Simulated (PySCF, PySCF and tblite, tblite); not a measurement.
# C₇H₁₂O₂: conformers and averaged spectra

Aim: find the conformers of C₇H₁₂O₂ (`CC(=O)OC1CCCC1`), weigh them, and average their properties.

Computed with tblite 0.8.0 (tight binding) and PySCF 2.14.0 (DFT, with response routines of our own); each step states its level. Atoms count from 0 throughout.

### 1 The molecule as given

21 atoms, charge 0, multiplicity 1; geometry from: MMFF94s geometry.

Bonds of the start (Å): C0–C1 1.51, C0–H10 1.12, C0–H11 1.11, C0–H9 1.11, C1–O2 1.20, C1–O3 1.33, C4–C5 1.54, C4–C8 1.54, C4–H12 1.09, C5–C6 1.53, C5–H13 1.09, C5–H14 1.09, C6–C7 1.53, C6–H15 1.09, C6–H16 1.09, C7–C8 1.53, C7–H17 1.09, C7–H18 1.09, C8–H19 1.09, C8–H20 1.09, O3–C4 1.43.

### 2 GFN2-xTB relaxation, conformer 1

Job settings and geometry (Å):

```
{"job": {"xc": "GFN2-xTB", "basis": "xTB", "kind": "relax"}, "charge": 0, "multiplicity": 1}
C      3.233700     0.859000    -0.515900
C      1.984500     0.147100    -0.970800
O      1.932700    -0.647300    -1.872500
O      0.930700     0.536800    -0.251500
C     -0.346300    -0.023400    -0.586700
C     -0.584600    -1.344000     0.161700
C     -1.381300    -0.940600     1.399000
C     -2.318800     0.134800     0.857500
C     -1.431200     0.946200    -0.090400
H      4.120700     0.268400    -0.819000
H      3.263800     1.856700    -1.015500
H      3.201600     1.010100     0.585500
H     -0.365100    -0.174600    -1.670700
H     -1.174500    -2.011800    -0.466100
H      0.357100    -1.836800     0.397600
H     -0.714300    -0.510800     2.147200
H     -1.913100    -1.779500     1.844300
H     -2.751500     0.752000     1.642800
H     -3.132100    -0.333200     0.300600
H     -1.994600     1.380200    -0.914200
H     -0.935000     1.752600     0.449900
```

Run with:

```sh
$ OMP_NUM_THREADS=1 python ens_run.py task.json out
```

One launch serves the whole session.

Output:

```text
step      E/eV     max force
  0    -796.48970    0.851
  1    -796.51286    0.417
  2    -796.52100    0.261
  3    -796.52192    0.132
  4    -796.52235    0.097
  5    -796.52242    0.080
  6    -796.52247    0.026
  7    -796.52251    0.016
  8    -796.52252    0.015
  9    -796.52253    0.008
 10    -796.52253    0.005
 11    -796.52254    0.004
```

Relaxing gained 0.033 eV and moved the atoms by 0.01 Å on average (rms).

GFN2-xTB relaxation, conformer 2:

Job settings and geometry (Å):

```
{"job": {"xc": "GFN2-xTB", "basis": "xTB", "kind": "relax"}, "charge": 0, "multiplicity": 1}
C      3.264600    -0.433600     0.438700
C      1.756800    -0.456200     0.355400
O      1.066800    -1.355800     0.755400
O      1.316600     0.668800    -0.213200
C     -0.085000     0.909000    -0.389400
C     -0.761600    -0.087600    -1.346800
C     -2.164100    -0.274500    -0.774300
C     -1.915900    -0.265000     0.731100
C     -0.903200     0.866100     0.917400
H      3.627300    -1.442700     0.712300
H      3.686500    -0.105200    -0.537400
H      3.564800     0.303400     1.219200
H     -0.090300     1.917800    -0.812900
H     -0.761200     0.272000    -2.374800
H     -0.224500    -1.035000    -1.309800
H     -2.629100    -1.196300    -1.118700
H     -2.801800     0.565500    -1.057200
H     -1.464500    -1.210200     1.031000
H     -2.823600    -0.104800     1.310400
H     -1.414100     1.819400     1.056000
H     -0.257000     0.699500     1.777400
```

Output:

```text
step      E/eV     max force
  0    -796.43748    0.840
  1    -796.45970    0.407
  2    -796.46745    0.257
  3    -796.46834    0.128
  4    -796.46870    0.126
  5    -796.46881    0.060
  6    -796.46886    0.026
  7    -796.46889    0.014
  8    -796.46890    0.014
  9    -796.46891    0.009
 10    -796.46892    0.004
```

Gain 0.031 eV; displacement 0.01 Å root mean square.

### 3 DFT optimisation, start 1: PBE0-D3(BJ)/def2-SVP

Job settings and geometry (Å):

```
{"job": {"kind": "geom", "xc": "PBE0", "basis": "def2-SVP", "d3": "d3bj", "grid": 1, "maxiter": 40}, "charge": 0, "multiplicity": 1}
C      3.232739     0.860743    -0.515994
C      1.984131     0.148077    -0.970821
O      1.932991    -0.646956    -1.872106
O      0.930137     0.536774    -0.251539
C     -0.162722    -0.382875    -0.122973
C      0.044715    -1.324400     1.073336
C     -0.722314    -0.662521     2.214450
C     -1.966849    -0.125307     1.513742
C     -1.428200     0.430949     0.192768
H      4.107315     0.287955    -0.808329
H      3.271136     1.834536    -1.000519
H      3.209290     1.009602     0.559196
H     -0.232087    -0.943658    -1.060630
H     -0.386763    -2.298489     0.843032
H      1.103632    -1.459425     1.287598
H     -0.140288     0.163676     2.624603
H     -0.957043    -1.358552     3.017802
H     -2.485065     0.633686     2.097055
H     -2.661217    -0.944211     1.319704
H     -2.159910     0.370472    -0.610510
H     -1.132864     1.473693     0.310915
```

Output:

```text
step      E/eV     max force
  0    -11528.24732   0.7332
  1    -11528.32955   0.4098
  2    -11528.36789   0.3640
  3    -11528.38930   0.3233
  4    -11528.38177   1.4922
  5    -11528.40206   0.2202
  6    -11528.41089   0.2343
  7    -11528.41611   0.3154
  8    -11528.41474   0.7759
  9    -11528.42000   0.0653
 10    -11528.42165   0.1845
 11    -11528.42296   0.2477
 12    -11528.42423   0.3302
 13    -11528.42675   0.1136
 14    -11528.42921   0.1936
 15    -11528.43079   0.2872
 16    -11528.43120   0.0820
 17    -11528.43146   0.1512
 18    -11528.43181   0.1268
 19    -11528.43191   0.1118
 20    -11528.43247   0.0410
 21    -11528.43254   0.0215
```

Wall time 6.7 min (1 thread of Arm Neoverse V1, shared host); peak memory 0.8 GiB.

Gain 0.185 eV; displacement 0.37 Å root mean square.

### 4 DFT optimisation, start 2: PBE0-D3(BJ)/def2-SVP

Job settings and geometry (Å):

```
{"job": {"kind": "geom", "xc": "PBE0", "basis": "def2-SVP", "d3": "d3bj", "grid": 1, "maxiter": 40}, "charge": 0, "multiplicity": 1}
C      3.264445    -0.431979     0.438441
C      1.756838    -0.455036     0.355471
O      1.067781    -1.355335     0.755479
O      1.316149     0.669465    -0.213122
C      0.028320     1.206956     0.111236
C     -1.138415     0.292970    -0.301515
C     -2.190049     0.503294     0.784423
C     -1.346243     0.624946     2.049759
C     -0.173073     1.503217     1.611484
H      3.629291    -1.418636     0.706160
H      3.683204    -0.114124    -0.511980
H      3.564800     0.284141     1.200273
H      0.017910     2.134955    -0.468412
H     -1.501436     0.524454    -1.301776
H     -0.800843    -0.743054    -0.285213
H     -2.902980    -0.317731     0.830793
H     -2.737052     1.430962     0.604627
H     -0.976727    -0.359238     2.336146
H     -1.894061     1.056173     2.885858
H     -0.414073     2.558465     1.742700
H      0.732440     1.289297     2.176727
```

Output:

```text
step      E/eV     max force
  0    -11528.16329   0.7096
  1    -11528.22939   0.4230
  2    -11528.27755   0.4363
  3    -11528.28960   1.4854
  4    -11528.30580   0.4020
  5    -11528.31962   0.3577
  6    -11528.32150   0.6258
  7    -11528.33393   0.8309
  8    -11528.33705   0.5325
  9    -11528.34171   0.2034
 10    -11528.34383   0.1847
 11    -11528.34442   0.0645
 12    -11528.34511   0.0357
 13    -11528.34564   0.0478
 14    -11528.34614   0.0397
 15    -11528.34649   0.0653
 16    -11528.34666   0.0723
 17    -11528.34683   0.0864
 18    -11528.34677   0.0747
 19    -11528.34711   0.0372
 20    -11528.34745   0.0811
 21    -11528.34763   0.0435
 22    -11528.34796   0.0335
 23    -11528.34817   0.0370
 24    -11528.34838   0.0489
 25    -11528.34840   0.0790
 26    -11528.34857   0.0124
```

Run time: 8 min. Hardware: 1 thread of Arm Neoverse V1, shared host; peak memory 0.8 GiB.

The energy fell by 0.185 eV, and the atoms moved 0.33 Å (root mean square).

### 5 Shieldings, conformer 1: wB97X-D/pcSseg-1 in chloroform

Job settings and geometry (Å):

```
{"job": {"xc": "wB97X-D", "basis": "pcSseg-1", "solvent": "chloroform", "kind": "nmr", "pop": true}, "charge": 0, "multiplicity": 1}
C      3.165165     1.056659    -0.481004
C      2.086038     0.029042    -0.659719
O      2.215895    -1.022952    -1.228822
O      0.937459     0.437054    -0.101975
C     -0.186575    -0.454668    -0.196544
C     -0.121780    -1.492831     0.919312
C     -0.631694    -0.723888     2.133894
C     -1.820997     0.060023     1.571144
C     -1.442550     0.370812     0.106005
H      4.092717     0.699146    -0.941391
H      2.855593     2.006498    -0.940538
H      3.322734     1.250179     0.589892
H     -0.173052    -0.907212    -1.198046
H     -0.811874    -2.316691     0.670817
H      0.881666    -1.928204     1.024016
H      0.152200    -0.029872     2.478932
H     -0.899157    -1.369088     2.983885
H     -2.047673     0.965721     2.152157
H     -2.725782    -0.568538     1.601702
H     -2.253821     0.108450    -0.588863
H     -1.213746     1.434130    -0.054074
```

Output:

```text
coarse grid: 17216 points
cycle   1  E = -424.0109477046  dE =  1.623e+00  |g| = 9.477e-01  |ddm| = 3.941e+00
cycle   2  E = -423.9364167360  dE =  7.453e-02  |g| = 1.210e+00  |ddm| = 1.201e+00
cycle   3  E = -424.1794957578  dE = -2.431e-01  |g| = 1.123e-01  |ddm| = 6.920e-01
cycle   4  E = -424.1811916048  dE = -1.696e-03  |g| = 6.644e-02  |ddm| = 9.533e-02
cycle   5  E = -424.1819236836  dE = -7.321e-04  |g| = 1.195e-02  |ddm| = 4.138e-02
cycle   6  E = -424.1819536057  dE = -2.992e-05  |g| = 3.516e-03  |ddm| = 1.139e-02
cycle   7  E = -424.1819570293  dE = -3.424e-06  |g| = 7.195e-04  |ddm| = 4.115e-03
final grid: 165336 points
cycle   8  E = -424.2610374858  dE = -2.816e-04  |g| = 5.138e-03  |ddm| = 5.216e-02
cycle   9  E = -424.2610421527  dE = -4.667e-06  |g| = 3.913e-03  |ddm| = 1.046e-02
cycle  10  E = -424.2610452873  dE = -3.135e-06  |g| = 8.995e-04  |ddm| = 2.907e-03
cycle  11  E = -424.2610454055  dE = -1.181e-07  |g| = 6.446e-04  |ddm| = 1.310e-03
cycle  12  E = -424.2610454809  dE = -7.544e-08  |g| = 6.923e-05  |ddm| = 4.404e-04
cycle  13  E = -424.2610454823  dE = -1.399e-09  |g| = 2.630e-05  |ddm| = 1.341e-04
cycle  14  E = -424.2610454825  dE = -2.074e-10  |g| = 6.089e-06  |ddm| = 3.931e-05
converged SCF energy = -424.2610454825

GIAO shielding tensors (ppm)
atom      isotropic    diamagn.    paramagn.     s11        s22        s33       span
  0 C      160.955     247.317     -86.362    138.279    151.475    193.112     54.833
  1 C        6.617     249.780    -243.163    -91.109     37.455     73.505    164.614
  2 O      -95.310     406.347    -501.657   -378.540   -202.499    295.108    673.649
  3 O       97.334     406.657    -309.324    -86.908    160.448    218.461    305.369
  4 C      107.312     247.645    -140.333     77.125    111.855    132.957     55.831
  5 C      148.039     249.899    -101.860    133.237    148.686    162.195     28.958
  6 C      158.522     249.203     -90.681    135.255    168.322    171.989     36.734
  7 C      158.828     248.525     -89.697    132.922    168.818    174.745     41.823
  8 C      152.348     247.730     -95.382    127.839    153.571    175.634     47.795
  9 H       29.646      25.596       4.050     25.392     27.906     35.640     10.248
 10 H       29.082      27.993       1.090     25.182     28.315     33.749      8.567
 11 H       29.142      28.127       1.015     25.125     28.869     33.431      8.305
 12 H       26.528      34.476      -7.947     22.677     27.108     29.801      7.124
 13 H       30.171      31.945      -1.774     25.562     27.833     37.118     11.556
 14 H       29.637      32.641      -3.004     24.773     29.075     35.062     10.290
 15 H       29.920      31.720      -1.800     25.674     28.110     35.977     10.303
 16 H       29.832      29.093       0.739     25.014     26.950     37.531     12.517
 17 H       29.579      29.234       0.346     25.090     26.785     36.864     11.774
 18 H       29.967      29.512       0.456     24.779     27.649     37.474     12.695
 19 H       29.420      30.919      -1.499     24.348     27.574     36.337     11.989
 20 H       29.720      31.878      -2.158     24.987     28.440     35.732     10.745
```

It took 62 s on 1 thread of Arm Neoverse V1, shared host; peak memory 1.2 GiB.

This run: HOMO -9.95 eV, LUMO 2.25 eV; dipole 2.46 D.

Orbitals, density, ELF and potential are computed afterwards from the orbital file.

Frontier orbitals at wB97X-D/pcSseg-1, with the share of their density that lies nearest to each atom:

```
orbital  energy (eV)                   lies on
   HOMO        -9.95  O2 65 %; O3 11 %; C0 7 %
   LUMO         2.25  C1 45 %; O2 25 %; O3 9 %
```

ELF in a plane through or near 5 of the atoms.

Values, 10 rows by 14 columns:
```
0.00 0.00 0.00 0.00 0.00 0.00 0.00 0.00 0.00 0.00 0.00 0.00 0.00 0.00
0.00 0.00 0.00 0.00 0.00 0.00 0.00 0.01 0.01 0.00 0.00 0.00 0.00 0.00
0.00 0.00 0.00 0.00 0.00 0.00 0.00 0.55 0.24 0.09 0.00 0.00 0.00 0.00
0.00 0.00 0.01 0.18 0.02 0.07 0.15 0.38 0.55 0.56 0.01 0.00 0.00 0.00
0.00 0.00 0.16 0.20 0.44 0.51 0.76 0.65 0.59 0.36 0.96 0.59 0.00 0.00
0.00 0.01 0.97 0.52 0.49 0.20 0.34 0.79 0.30 0.07 0.88 0.36 0.00 0.00
0.00 0.00 0.50 0.04 0.31 0.52 0.03 0.68 0.37 0.11 0.01 0.00 0.00 0.00
0.00 0.00 0.00 0.00 0.06 0.04 0.72 1.00 0.29 0.02 0.00 0.00 0.00 0.00
0.00 0.00 0.00 0.00 0.00 0.00 0.06 0.47 0.02 0.00 0.00 0.00 0.00 0.00
0.00 0.00 0.00 0.00 0.00 0.00 0.00 0.00 0.00 0.00 0.00 0.00 0.00 0.00
```
The map spans 13.5 Å across and 9.3 Å up, centred on the molecule. Atoms in the plane (x, y in Å): C1 (-2.1, -0.1), C4 (0.2, 0.2), C5 (0.8, -1.1), C8 (1.3, 1.2), H14 (0.1, -1.9).

On the surface of density 0.002 e/bohr³ the electrostatic potential runs from -1.98 V near O2 to 0.94 V near H11.

### 6 Single-point energy, conformer 1: PBE0/def2-SVPD in chloroform

The job, as its differences from that of step 5:

```diff
@@ -1,2 +1,2 @@
-{"job": {"xc": "wB97X-D", "basis": "pcSseg-1", "solvent": "chloroform", "kind": "nmr", "pop": true}, "charge": 0, "multiplicity": 1}
+{"job": {"xc": "PBE0", "basis": "def2-SVPD", "solvent": "chloroform", "kind": "sp"}, "charge": 0, "multiplicity": 1}
 C      3.165165     1.056659    -0.481004
```

Output:

```text
coarse grid: 17216 points
cycle   1  E = -423.4511259311  dE =  1.181e+00  |g| = 8.682e-01  |ddm| = 6.989e+00
cycle   2  E = -423.2064362650  dE =  2.447e-01  |g| = 1.441e+00  |ddm| = 2.863e+00
cycle   3  E = -423.5951149961  dE = -3.887e-01  |g| = 2.060e-01  |ddm| = 1.923e+00
cycle   4  E = -423.6028979697  dE = -7.783e-03  |g| = 7.166e-02  |ddm| = 2.853e-01
cycle   5  E = -423.6037443910  dE = -8.464e-04  |g| = 2.233e-02  |ddm| = 1.049e-01
cycle   6  E = -423.6038494633  dE = -1.051e-04  |g| = 4.149e-03  |ddm| = 3.799e-02
cycle   7  E = -423.6038530675  dE = -3.604e-06  |g| = 9.754e-04  |ddm| = 1.013e-02
final grid: 165336 points
cycle   8  E = -423.6782240644  dE = -5.352e-05  |g| = 1.348e-02  |ddm| = 2.033e-01
cycle   9  E = -423.6781821238  dE =  4.194e-05  |g| = 1.997e-02  |ddm| = 4.470e-02
cycle  10  E = -423.6782623622  dE = -8.024e-05  |g| = 1.742e-03  |ddm| = 2.523e-02
cycle  11  E = -423.6782629417  dE = -5.796e-07  |g| = 4.234e-04  |ddm| = 2.375e-03
cycle  12  E = -423.6782629681  dE = -2.640e-08  |g| = 2.099e-04  |ddm| = 8.548e-04
cycle  13  E = -423.6782629766  dE = -8.448e-09  |g| = 4.360e-05  |ddm| = 3.020e-04
cycle  14  E = -423.6782629770  dE = -3.924e-10  |g| = 9.771e-06  |ddm| = 1.313e-04
converged SCF energy = -423.6782629770
```

Run time: 29 s. Hardware: 1 thread of Arm Neoverse V1, shared host; peak memory 1.1 GiB.

Key values: HOMO -8.08 eV, LUMO 0.23 eV; dipole 2.58 D.

### 7 Shieldings, conformer 2: wB97X-D/pcSseg-1 in chloroform

Job settings and geometry (Å):

```
{"job": {"xc": "wB97X-D", "basis": "pcSseg-1", "solvent": "chloroform", "kind": "nmr", "pop": false}, "charge": 0, "multiplicity": 1}
C      3.280400    -0.559057     0.215619
C      1.854429    -0.289769     0.601886
O      1.201349    -0.976920     1.345283
O      1.406921     0.822981     0.012991
C      0.063928     1.266122     0.247474
C     -1.009676     0.309497    -0.296285
C     -2.176229     0.462204     0.677539
C     -1.480888     0.602679     2.031074
C     -0.296091     1.521330     1.729081
H      3.606280    -1.509891     0.651700
H      3.376584    -0.586210    -0.878808
H      3.921026     0.258879     0.577012
H      0.040768     2.213522    -0.307609
H     -1.270188     0.526768    -1.342620
H     -0.629966    -0.720816    -0.248945
H     -2.882674    -0.380226     0.631921
H     -2.749626     1.378154     0.448712
H     -1.104485    -0.379510     2.353694
H     -2.139352     0.994327     2.820765
H     -0.588606     2.576964     1.844089
H      0.562322     1.353133     2.392985
```

Output:

```text
coarse grid: 17216 points
cycle   1  E = -424.0061312644  dE =  1.632e+00  |g| = 9.452e-01  |ddm| = 3.935e+00
cycle   2  E = -423.9295185736  dE =  7.661e-02  |g| = 1.213e+00  |ddm| = 1.216e+00
cycle   3  E = -424.1739460953  dE = -2.444e-01  |g| = 1.210e-01  |ddm| = 7.122e-01
cycle   4  E = -424.1760216478  dE = -2.076e-03  |g| = 6.435e-02  |ddm| = 9.780e-02
cycle   5  E = -424.1767037412  dE = -6.821e-04  |g| = 1.251e-02  |ddm| = 4.089e-02
cycle   6  E = -424.1767365530  dE = -3.281e-05  |g| = 3.636e-03  |ddm| = 1.172e-02
cycle   7  E = -424.1767402272  dE = -3.674e-06  |g| = 7.343e-04  |ddm| = 4.323e-03
final grid: 165336 points
cycle   8  E = -424.2561896298  dE = -2.568e-04  |g| = 5.161e-03  |ddm| = 5.284e-02
cycle   9  E = -424.2561938736  dE = -4.244e-06  |g| = 4.462e-03  |ddm| = 1.046e-02
cycle  10  E = -424.2561975711  dE = -3.698e-06  |g| = 1.062e-03  |ddm| = 3.095e-03
cycle  11  E = -424.2561977507  dE = -1.796e-07  |g| = 6.320e-04  |ddm| = 1.377e-03
cycle  12  E = -424.2561978289  dE = -7.824e-08  |g| = 1.034e-04  |ddm| = 4.999e-04
cycle  13  E = -424.2561978313  dE = -2.330e-09  |g| = 4.740e-05  |ddm| = 1.284e-04
cycle  14  E = -424.2561978318  dE = -5.924e-10  |g| = 9.964e-06  |ddm| = 6.063e-05
converged SCF energy = -424.2561978318

GIAO shielding tensors (ppm)
atom      isotropic    diamagn.    paramagn.     s11        s22        s33       span
  0 C      160.152     248.124     -87.971    136.623    150.805    193.029     56.405
  1 C        6.542     251.439    -244.897    -92.870     40.290     72.205    165.074
  2 O     -108.865     408.235    -517.100   -406.284   -206.011    285.700    691.984
  3 O      113.428     404.992    -291.564    -44.444    172.906    211.822    256.266
  4 C      104.003     246.655    -142.651     63.834    103.517    144.659     80.825
  5 C      152.675     249.045     -96.371    123.099    165.257    169.668     46.569
  6 C      155.433     248.943     -93.510    130.682    164.503    171.114     40.432
  7 C      157.188     248.873     -91.685    136.318    165.879    169.367     33.049
  8 C      151.152     250.545     -99.392    124.731    159.859    168.867     44.137
  9 H       29.657      26.851       2.806     25.413     28.220     35.338      9.925
 10 H       29.169      28.595       0.574     25.338     28.319     33.850      8.512
 11 H       29.084      26.322       2.761     25.463     27.927     33.862      8.399
 12 H       27.012      32.401      -5.388     23.622     26.580     30.835      7.213
 13 H       29.635      32.225      -2.590     24.980     27.682     36.244     11.264
 14 H       29.273      34.169      -4.896     25.068     29.406     33.344      8.276
 15 H       29.621      29.983      -0.362     25.270     26.585     37.008     11.738
 16 H       30.161      30.521      -0.360     25.646     27.600     37.237     11.591
 17 H       29.232      31.249      -2.017     25.150     27.583     34.962      9.813
 18 H       29.914      28.561       1.353     25.254     26.977     37.510     12.255
 19 H       29.614      30.375      -0.761     24.502     27.905     36.436     11.934
 20 H       29.597      31.413      -1.816     25.780     28.546     34.466      8.686
```

It took 49 s on 1 thread of Arm Neoverse V1, shared host; peak memory 1.3 GiB.

This run: HOMO -9.79 eV, LUMO 2.21 eV; dipole 2.10 D.

### 8 Single-point energy, conformer 2: PBE0/def2-SVPD in chloroform

The job, as its differences from that of step 7:

```diff
@@ -1,2 +1,2 @@
-{"job": {"xc": "wB97X-D", "basis": "pcSseg-1", "solvent": "chloroform", "kind": "nmr", "pop": false}, "charge": 0, "multiplicity": 1}
+{"job": {"xc": "PBE0", "basis": "def2-SVPD", "solvent": "chloroform", "kind": "sp"}, "charge": 0, "multiplicity": 1}
 C      3.280400    -0.559057     0.215619
```

Output:

```text
coarse grid: 17216 points
cycle   1  E = -423.4451850919  dE =  1.190e+00  |g| = 8.696e-01  |ddm| = 7.072e+00
cycle   2  E = -423.1941559154  dE =  2.510e-01  |g| = 1.451e+00  |ddm| = 2.787e+00
cycle   3  E = -423.5887667240  dE = -3.946e-01  |g| = 2.223e-01  |ddm| = 1.927e+00
cycle   4  E = -423.5979905608  dE = -9.224e-03  |g| = 6.755e-02  |ddm| = 3.109e-01
cycle   5  E = -423.5987062635  dE = -7.157e-04  |g| = 2.300e-02  |ddm| = 9.154e-02
cycle   6  E = -423.5988172486  dE = -1.110e-04  |g| = 4.290e-03  |ddm| = 3.741e-02
cycle   7  E = -423.5988211542  dE = -3.906e-06  |g| = 9.881e-04  |ddm| = 1.159e-02
final grid: 165336 points
cycle   8  E = -423.6734654331  dE = -5.161e-05  |g| = 1.359e-02  |ddm| = 2.188e-01
cycle   9  E = -423.6734198636  dE =  4.557e-05  |g| = 2.054e-02  |ddm| = 4.636e-02
cycle  10  E = -423.6735040952  dE = -8.423e-05  |g| = 1.591e-03  |ddm| = 2.686e-02
cycle  11  E = -423.6735045809  dE = -4.856e-07  |g| = 4.338e-04  |ddm| = 2.379e-03
cycle  12  E = -423.6735046095  dE = -2.863e-08  |g| = 2.098e-04  |ddm| = 9.207e-04
cycle  13  E = -423.6735046180  dE = -8.462e-09  |g| = 3.967e-05  |ddm| = 3.075e-04
cycle  14  E = -423.6735046183  dE = -3.213e-10  |g| = 9.248e-06  |ddm| = 1.265e-04
converged SCF energy = -423.6735046183
```

Wall time 29 s (1 thread of Arm Neoverse V1, shared host); peak memory 1.2 GiB.

Key values: HOMO -7.91 eV, LUMO 0.21 eV; dipole 2.12 D.

(Continued in part 2 of 2.)
